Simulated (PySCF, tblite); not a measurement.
# C5H9ClGe: geometry, infrared bands and NMR shifts

Wanted: the infrared bands and NMR shifts of C5H9ClGe (`CC1=C[CH2][Ge@@H]([Cl])[CH2]1`), by calculation.

Computed with tblite 0.8.0 and PySCF 2.14.0, with density-fitted response routines of our own, on a single molecule in the gas phase. Atoms count from 0, in the outputs and in this text.

**1. The starting structure**

16 atoms, charge 0, multiplicity 1; geometry from: force field or distance geometry start.

Bonds of the start (Å): C0–C1 1.56, C1–C2 1.26, C2–C3 1.49, C3–Ge4 1.98, Ge4–Cl5 2.12, Ge4–C6 1.96, C6–C1 1.48, C0–H7 1.11, C0–H8 1.11, C0–H9 1.07, C2–H10 1.12, C3–H11 1.09, C3–H12 1.12, Ge4–H13 1.52, C6–H14 1.11, C6–H15 1.11.

**2. Relaxing the molecule with GFN2-xTB**

What the job is given:

```
{"job": {"kind": "relax", "xc": "GFN2-xTB", "basis": "xTB"}, "charge": 0, "multiplicity": 1}
C      2.116500    -0.004200    -0.696400
C      0.596100     0.010200    -0.359600
C     -0.132400    -0.997600    -0.590800
C     -1.585100    -0.939200    -0.253600
Ge    -1.457100     0.409600     1.192700
Cl    -0.769200    -0.399000     3.028300
C      0.055800     1.235800     0.266100
H      2.705200     0.228100     0.213000
H      2.222000     0.797900    -1.456500
H      2.419300    -0.930900    -1.141100
H      0.241000    -1.941500    -1.075500
H     -2.197800    -0.552500    -1.073900
H     -1.962000    -1.893800     0.189600
H     -2.692100     1.300600     1.255800
H      0.749800     1.724000     0.979500
H     -0.317700     1.961300    -0.488700
```

The run is started by

```sh
OMP_NUM_THREADS=1 python probes_run.py task.json out
```

One launch serves the whole session: the jobs run in the order shown.

The log of the run:

```text
step      E/eV     max force
  0    -592.35962    5.522
  1    -592.50754    4.223
  2    -592.70091    0.913
  3    -592.74135    0.546
  4    -592.77973    0.910
  5    -592.82622    0.570
  6    -592.83969    0.253
  7    -592.85300    0.277
  8    -592.86131    0.325
  9    -592.86776    0.201
 10    -592.87209    0.152
 11    -592.87575    0.185
 12    -592.87910    0.206
 13    -592.88234    0.145
 14    -592.88506    0.122
 15    -592.88691    0.103
 16    -592.88790    0.076
 17    -592.88845    0.054
 18    -592.88889    0.062
 19    -592.88932    0.058
 20    -592.88975    0.061
 21    -592.89019    0.049
 22    -592.89074    0.081
 23    -592.89154    0.101
 24    -592.89277    0.118
 25    -592.89442    0.136
 26    -592.89618    0.125
 27    -592.89772    0.106
 28    -592.89905    0.101
 29    -592.90049    0.110
 30    -592.90224    0.142
 31    -592.90397    0.119
 32    -592.90533    0.085
 33    -592.90638    0.085
 34    -592.90734    0.076
 35    -592.90828    0.091
 36    -592.90914    0.076
 37    -592.90997    0.093
 38    -592.91091    0.088
 39    -592.91204    0.098
 40    -592.91334    0.099
 41    -592.91478    0.102
 42    -592.91635    0.103
 43    -592.91814    0.120
 44    -592.92003    0.125
 45    -592.92170    0.123
 46    -592.92291    0.093
 47    -592.92351    0.134
 48    -592.92474    0.066
 49    -592.92552    0.044
 50    -592.92612    0.048
 51    -592.92652    0.048
 52    -592.92679    0.041
 53    -592.92694    0.025
 54    -592.92703    0.021
 55    -592.92709    0.021
 56    -592.92718    0.030
 57    -592.92728    0.029
 58    -592.92736    0.020
 59    -592.92740    0.015
 60    -592.92743    0.012
 61    -592.92746    0.011
 62    -592.92747    0.010
 63    -592.92749    0.011
 64    -592.92751    0.012
 65    -592.92752    0.010
```

Step by step: (not every step is listed)

```
step  energy from step 0 (eV)  largest force (eV/Å)
   0                   0.0000                5.5217
   1                  -0.1479                4.2234
   2                  -0.3413                0.9127
   3                  -0.3817                0.5460
   4                  -0.4201                0.9096
   5                  -0.4666                0.5703
   6                  -0.4801                0.2529
   7                  -0.4934                0.2771
   8                  -0.5017                0.3253
  13                  -0.5227                0.1448
  18                  -0.5293                0.0618
  23                  -0.5319                0.1011
  28                  -0.5394                0.1006
  33                  -0.5468                0.0852
  38                  -0.5513                0.0879
  43                  -0.5585                0.1199
  48                  -0.5651                0.0663
  53                  -0.5673                0.0248
  58                  -0.5677                0.0203
  60                  -0.5678                0.0122
  61                  -0.5678                0.0110
  62                  -0.5679                0.0103
  63                  -0.5679                0.0109
  64                  -0.5679                0.0124
  65                  -0.5679                0.0099
```

Distances of close pairs at the start and the end, largest changes first:

| bond | before (Å) | after (Å) | change (Å) |
| --- | --- | --- | --- |
| C1–C2 | 1.265 | 1.327 | +0.062 |
| C0–C1 | 1.557 | 1.496 | -0.061 |
| C2–H10 | 1.125 | 1.082 | -0.043 |
| Ge4–C6 | 1.957 | 1.995 | +0.038 |
| C1–C6 | 1.478 | 1.507 | +0.028 |
| C3–H12 | 1.118 | 1.091 | -0.027 |
| C6–H15 | 1.112 | 1.091 | -0.021 |
| C0–H8 | 1.110 | 1.090 | -0.020 |

The end geometry stands in the next job.

**3. Harmonic vibrations with GFN2-xTB**

What the job is given:

```
{"job": {"kind": "ir", "xc": "GFN2-xTB", "basis": "xTB"}, "charge": 0, "multiplicity": 1}
C      2.078449     0.098588    -0.903691
C      0.678076     0.003225    -0.384797
C     -0.130017    -1.018315    -0.640029
C     -1.525748    -1.077655    -0.093570
Ge    -1.584859     0.513004     1.109412
Cl    -1.536872    -0.032222     3.153893
C      0.195683     1.146407     0.469628
H      2.785882     0.145420    -0.075866
H      2.202102     1.005511    -1.495472
H      2.323756    -0.760074    -1.523693
H      0.198382    -1.848052    -1.251127
H     -2.255704    -1.017499    -0.901813
H     -1.697443    -2.022656     0.423558
H     -2.765135     1.469959     0.951815
H      0.902282     1.346069     1.276323
H      0.123568     2.057235    -0.125982
```

The log of the run:

```text
mode    cm-1     km/mol
  1      33.5      0.88
  2     114.2      2.09
  3     135.9      0.49
  4     140.8      1.77
  5     234.9      1.59
  6     296.1      6.46
  7     325.9      6.70
  8     372.9     56.63
  9     406.9      6.68
 10     510.9     19.03
 11     535.7     51.73
 12     602.5     37.95
 13     640.7     55.96
 14     678.3     42.41
 15     718.5    196.50
 16     744.2      6.40
 17     817.3     11.55
 18     866.0      9.72
 19     981.9      0.33
 20    1006.0     19.41
 21    1059.6     21.05
 22    1076.1      2.66
 23    1106.4      2.50
 24    1130.0      3.57
 25    1172.6     14.83
 26    1224.2     22.51
 27    1298.1      8.29
 28    1404.5      4.03
 29    1432.8      3.12
 30    1439.8      7.94
 31    1479.7      4.96
 32    1485.1      4.21
 33    1725.6     11.69
 34    1796.6    442.02
 35    2947.8     47.18
 36    2951.4     24.25
 37    2969.8     11.51
 38    2973.0     30.38
 39    2995.4     31.03
 40    3010.4     35.74
 41    3040.8     20.14
 42    3057.3     76.93
```

The strongest bands and the atoms that carry them (share of the mass-weighted mode):

```csv
cm⁻¹,km/mol,atoms
373,56.6,"Cl5 54 %, Ge4 36 %"
536,51.7,H13 82 %
641,56.0,"C6 30 %, H13 29 %, C3 20 %"
678,42.4,"C3 28 %, C0 17 %, C6 17 %"
718,196.5,"H13 15 %, C3 14 %, H12 14 %, H11 14 %"
1797,442.0,H13 98 %
2948,47.2,"H11 53 %, H12 36 %"
3057,76.9,H10 90 %
```

**4. Nuclear shieldings: PBE0/pcSseg-1**

Settings changed since step 3:

```diff
@@ -1,2 +1,2 @@
-{"job": {"kind": "ir", "xc": "GFN2-xTB", "basis": "xTB"}, "charge": 0, "multiplicity": 1}
+{"job": {"kind": "nmr", "xc": "PBE0", "basis": "pcSseg-1"}, "charge": 0, "multiplicity": 1}
 C      2.078449     0.098588    -0.903691
```

Method: GIAO PBE0/pcSseg-1 NMR shielding, non-relativistic, gas phase.

The log of the run:

```text
coarse grid: 61880 points
cycle   1  E = -2732.1703560762  dE =  1.212e-01  |g| = 9.748e-01  |ddm| = 3.781e+00
cycle   2  E = -2732.1183102445  dE =  5.205e-02  |g| = 1.076e+00  |ddm| = 1.333e+00
cycle   3  E = -2732.2725783576  dE = -1.543e-01  |g| = 8.682e-02  |ddm| = 8.529e-01
cycle   4  E = -2732.2739581304  dE = -1.380e-03  |g| = 2.465e-02  |ddm| = 1.135e-01
cycle   5  E = -2732.2741121427  dE = -1.540e-04  |g| = 5.143e-03  |ddm| = 2.809e-02
cycle   6  E = -2732.2741176853  dE = -5.543e-06  |g| = 1.777e-03  |ddm| = 6.393e-03
final grid: 129176 points
cycle   7  E = -2732.2741070541  dE =  4.610e-07  |g| = 2.290e-03  |ddm| = 5.293e-03
cycle   8  E = -2732.2741057278  dE =  1.326e-06  |g| = 3.295e-03  |ddm| = 5.742e-03
cycle   9  E = -2732.2741083804  dE = -2.653e-06  |g| = 3.688e-04  |ddm| = 3.291e-03
cycle  10  E = -2732.2741084147  dE = -3.423e-08  |g| = 7.919e-05  |ddm| = 4.065e-04
cycle  11  E = -2732.2741084160  dE = -1.308e-09  |g| = 3.530e-06  |ddm| = 6.945e-05
cycle  12  E = -2732.2741084160  dE = -1.819e-12  |g| = 2.529e-06  |ddm| = 6.393e-06
converged SCF energy = -2732.2741084160

GIAO shielding tensors (ppm)
atom      isotropic    diamagn.    paramagn.     s11        s22        s33       span
  0 C      161.558     245.042     -83.484    147.141    149.059    188.473     41.332
  1 C       40.771     262.240    -221.469    -67.245     50.313    139.244    206.489
  2 C       55.159     255.017    -199.858    -40.024     77.517    127.984    168.008
  3 C      156.872     253.042     -96.170    142.055    151.868    176.692     34.638
  4 Ge    1253.478    2753.962   -1500.484   1144.127   1292.383   1323.925    179.798
  5 Cl     992.185    1148.104    -155.918    951.758   1012.006   1012.792     61.035
  6 C      155.047     251.359     -96.312    139.750    147.859    177.533     37.783
  7 H       29.828      28.778       1.050     25.783     28.190     35.510      9.727
  8 H       29.900      28.640       1.259     25.769     28.036     35.895     10.126
  9 H       29.589      29.586       0.003     24.955     28.388     35.425     10.471
 10 H       25.789      33.369      -7.580     22.583     26.746     28.039      5.455
 11 H       29.609      29.982      -0.373     24.596     27.051     37.180     12.584
 12 H       29.670      29.793      -0.123     24.876     27.829     36.305     11.429
 13 H       25.526      27.277      -1.751     18.287     20.766     37.526     19.239
 14 H       29.988      30.945      -0.958     25.015     29.444     35.504     10.489
 15 H       29.860      30.839      -0.979     24.867     28.105     36.608     11.741
```

Wall time 40 s (1 thread of Arm Neoverse V1, shared host); peak memory 1 GiB.

The references, computed at this level on geometries of the same kind, shield at (ppm): 1H TMS 31.72, 13C TMS 186.9, 73Ge GeMe4 1331, 35Cl HCl 950. Their shielding less the atom's gives the shift. The references are single molecules in the gas phase. Atoms listed in one row are averaged.

| atoms | environment | σ (ppm) | δ (ppm) |
| --- | --- | --- | --- |
| C1 | fully substituted alkene carbon | 40.8 | 146.2 |
| C2 | alkene CH | 55.2 | 131.8 |
| C6 | allylic sp3 CH2 bonded to Ge | 155.0 | 31.9 |
| C3 | allylic sp3 CH2 bonded to Ge | 156.9 | 30.1 |
| C0 | allylic methyl carbon | 161.6 | 25.4 |
| H13 | hydrogen on a germanium bonded to 2 C, Cl, in a 5-membered ring | 25.53 | 6.19 |
| H10 | hydrogen on an alkene CH | 25.79 | 5.93 |
| H11 | hydrogen on an allylic sp3 CH2 bonded to Ge | 29.61 | 2.11 |
| H12 | hydrogen on an allylic sp3 CH2 bonded to Ge | 29.67 | 2.05 |
| H7, H8, H9 | hydrogen on an allylic methyl carbon | 29.77 | 1.94 |
| H15 | hydrogen on an allylic sp3 CH2 bonded to Ge | 29.86 | 1.86 |
| H14 | hydrogen on an allylic sp3 CH2 bonded to Ge | 29.99 | 1.73 |
| Ge4 | germanium bonded to 2 C, Cl, H, in a 5-membered ring | 1253 | 77 |
| Cl5 | chlorine bonded to Ge | 992 | -42 |

Charges from the same density, by scheme (e):

```csv
atoms,Mulliken,IAO,Hirshfeld,ESP fit
C0,-0.13,-0.42,-0.12,-0.77
C1,-0.39,0.01,0.00,0.28
C2,-0.06,-0.17,-0.07,-0.26
C3,-0.43,-0.51,-0.15,-0.18
Ge4,0.72,0.81,0.39,0.23
Cl5,-0.34,-0.32,-0.17,-0.20
C6,-0.41,-0.52,-0.15,-0.21
```

Mayer bond orders: C0–C1 1.08, C1–C2 1.85, C2–C3 1.01, C3–Ge4 0.95, Ge4–Cl5 0.95, Ge4–C6 0.93, C6–C1 1.01.

Ring of atoms C1, C2, C3, Ge4, C6: NICS(0) -2.9, NICS(1) -3.4, NICS(1)zz -1.7 ppm (means of both faces).

**5. What came out**

| quantity | value |
| --- | --- |
| strongest single infrared mode (GFN2-xTB) | 1797 cm⁻¹, 442 km/mol |
| zero-point energy (GFN2-xTB) | 75.7 kcal/mol |
| 13C shifts against TMS (PBE0/pcSseg-1) | 146.2, 131.8, 31.9, 30.1, 25.4 ppm |
| 1H shifts against TMS (PBE0/pcSseg-1, means over atoms taken as alike) | 6.19, 5.93, 2.11, 2.05, 1.94, 1.86, 1.73 ppm |
| 73Ge shifts against GeMe4 (PBE0/pcSseg-1) | 77 ppm |
| 35Cl shifts against HCl (PBE0/pcSseg-1) | -42 ppm |

**Reading.** The optimisation took 65 steps and gained 0.568 eV; among the close pairs (by a distance rule), C1–C2 changed most, from 1.265 to 1.327 Å. All 42 modes are real, so the xTB geometry is a minimum. The strongest single mode, at 1797 cm⁻¹, moves mainly H13. GFN2-xTB is a fitted tight-binding method: band positions and strengths are rough. Its intensities can rank the bands wrongly. At PBE0/pcSseg-1: Shielding is most anisotropic at C1 (span 206 ppm, paramagnetic term -221 ppm). Spin-orbit coupling is left out, which matters for shieldings and couplings at and beside the heavy atoms.
